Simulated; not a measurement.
This was printed by a script on the program's Python interface, for a ladder of methods at one geometry of C2H6BP, SMILES C#C[BH2-][PH3+]. What did the script look like? Use (for the species named): HSE06, def2-SVP basis, multiplicity 1. The script varies functional: hse06, lda, r2scan, pbe, blyp, cam_b3lyp.

```
atom    x (Å)    y (Å)    z (Å)
   C   2.3842  -0.4140   0.2471
   C   1.3118   0.1343   0.2003
   B  -0.0617   0.8368   0.1404
   P  -1.4055  -0.4338  -0.2661
   H   3.3257  -0.8955   0.2882
   H  -0.2970   1.3390   1.1944
   H  -0.0417   1.6764  -0.7041
   H  -2.6559   0.2102  -0.3199
   H  -1.1290  -1.0272  -1.5124
   H  -1.4309  -1.4261   0.7321
```

`python methods_c2h6bp.py` gives:
```text
INFO:dft_job:functional    E (Ha)        dipole (D)   HOMO (eV)  LUMO (eV)
INFO:dft_job:hse06         -445.465284     5.378      -6.218     -0.329
INFO:dft_job:lda           -443.426937     5.237      -5.509     -0.994
INFO:dft_job:r2scan        -445.648204     5.336      -5.660     -0.409
INFO:dft_job:pbe           -445.427460     5.224      -5.390     -0.876
INFO:dft_job:blyp          -445.676663     5.249      -5.186     -0.840
INFO:dft_job:cam_b3lyp     -445.680331     5.501      -7.901      1.063
```

One script that gives this output:

Script `methods_c2h6bp.py`:
```python
'''One geometry of C2H6BP, method by method.'''

from pathlib import Path
import logging
import sys

import dft as az
from ase import Atoms
import numpy as np

logging.basicConfig(stream=sys.stdout, format='%(levelname)s:%(name)s:%(message)s')
logger = logging.getLogger('dft_job')
logger.setLevel(logging.INFO)

atoms = Atoms(['C', 'C', 'B', 'P', 'H', 'H', 'H', 'H', 'H', 'H'], positions=[
    (2.3842, -0.414, 0.2471),
    (1.3118, 0.1343, 0.2003),
    (-0.0617, 0.8368, 0.1404),
    (-1.4055, -0.4338, -0.2661),
    (3.3257, -0.8955, 0.2882),
    (-0.297, 1.339, 1.1944),
    (-0.0417, 1.6764, -0.7041),
    (-2.6559, 0.2102, -0.3199),
    (-1.129, -1.0272, -1.5124),
    (-1.4309, -1.4261, 0.7321),
])
system = az.Crystal.molecule_from_ase(atoms)

base = system.calculation().basis(gaussian='def2-SVP')

logger.info('functional    E (Ha)        dipole (D)   HOMO (eV)  LUMO (eV)')
for name in ['hse06', 'lda', 'r2scan', 'pbe', 'blyp', 'cam_b3lyp']:
    summary = base.functional(name).forces().orbitals().run(threads=1, backend='cpu', runs_dir='runs').report
    lines = Path(summary['orbitals_path']).read_text().splitlines()
    field_of = lambda key: [line.split('=')[1].strip() for line in lines if line.startswith(key)]
    orbitals = [(27.211386 * float(e), s, float(n)) for e, s, n in zip(field_of('Ene='), field_of('Spin='), field_of('Occup='))]
    homo = max(e for e, _, n in orbitals if n > 0.5)
    lumo = min(e for e, _, n in orbitals if n < 0.5)
    dipole = 4.803205 * np.linalg.norm(summary['charge_distribution']['dipole_moment_e_ang'])
    logger.info(f'{name:10s} {summary["free_energy_ev"] / 27.211386246:14.6f} {dipole:9.3f} {homo:11.3f} {lumo:10.3f}')
```

Caveats:
- Total energies depend on the basis set; only differences at equal settings carry meaning.
- The geometry is a force-field or estimated start, not a minimum of this method, and the basis set is short of its limit. A lower total doesn't mark the better method: functionals have no common bound, and MP2 and coupled cluster aren't variational.
- Levels such as HOMO and LUMO are orbital energies: with these approximate functionals they aren't the ionisation energy and electron affinity, and their gap isn't the fundamental gap.
- hse06 follows the composition of plane-wave codes, whose totals differ by tens of mHa, up to about 0.1 Ha, from the form usual in Gaussian-basis programs (wpbeh).
- The whole script took 19 s on 1 thread of Arm Neoverse V1 (shared host), peak memory 0.26 GiB.
